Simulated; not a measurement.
Predict the output of the script below (unnamed code's Python interface).

`run_bde.py`:
```python
import dft as az


def total_energy(molecule, charge=0, unpaired=0):
    calc = (
        molecule.calculation()
        .basis(gaussian="6-31G")
        .functional("r2SCAN", dispersion="d3bj")
        .scf(lower_state_search="off")
    )
    if charge:
        calc = calc.charge(charge)
    if unpaired:
        calc = calc.spin("collinear", total=unpaired)
    report = calc.run().report
    if report["published_state_doubts"]:
        print("  doubts:", report["published_state_doubts"])
    return report["free_energy_ev"]

def without(molecule, index):
    rest = az.Crystal.molecule()
    for i, site in enumerate(molecule.cartesian_sites):
        if i != index:
            rest = rest.atom(site.symbol, site.position_ang)
    return rest


def main() -> None:
    system = (
        az.Crystal.molecule()
        .atom("B", [-1.4674, 0.5138, 0.4112])
        .atom("C", [-0.1079, -0.1847, 0.3396])
        .atom("O", [0.191, -1.0861, 1.3413])
        .atom("C", [1.1514, 0.6735, -0.1114])
        .atom("C", [0.5489, -0.4541, -1.0243])
        .atom("H", [-1.6692, 1.4982, 1.1181])
        .atom("H", [-2.3902, 0.1676, -0.251])
        .atom("H", [-0.2763, -1.8833, 1.1652])
        .atom("H", [2.0551, 0.4342, 0.4097])
        .atom("H", [0.8484, 1.6831, -0.464])
        .atom("H", [-0.0246, -0.0795, -1.8716])
        .atom("H", [1.2179, -1.3377, -1.0288])
    )

    whole = total_energy(system, 0)
    hydrogen = total_energy(az.Crystal.molecule().atom("H", (0, 0, 0)), 0, 1)
    print(f"E(molecule) = {whole:.5f} eV, E(H) = {hydrogen:.5f} eV")
    for index in [6, 7, 11]:
        radical = total_energy(without(system, index), 0, 1)
        print(f"H{index}: homolysis {96.485332 * (radical + hydrogen - whole):.1f} kJ/mol")


if __name__ == "__main__":
    main()
```

Output of `python run_bde.py`:
```text
DeckWarning: the engine holds no damping parameters fitted to this dispersion correction and functional, so the run takes those fitted to r2scan beside the three-body term, which d3bj leaves out (hamiltonian.dispersion, under Limitations)
E(molecule) = -5940.40853 eV, E(H) = -13.55744 eV
H6: homolysis 436.0 kJ/mol
H7: homolysis 352.7 kJ/mol
H11: homolysis 483.6 kJ/mol
```
(Warnings from the package without file and line.)

Notes:
- These settings explore the input space; basis and method may be short of convergence.
- The geometry is a force-field or estimated start, not a minimum of this method, and the basis set is short of its limit. All parts are taken at fixed geometry, without zero-point energy.
- A dispersion term here runs with damping parameters fitted for another variant or functional.
- Finished in 16 s on 1 thread of Arm Neoverse V1 (shared host), peak memory 0.16 GiB.
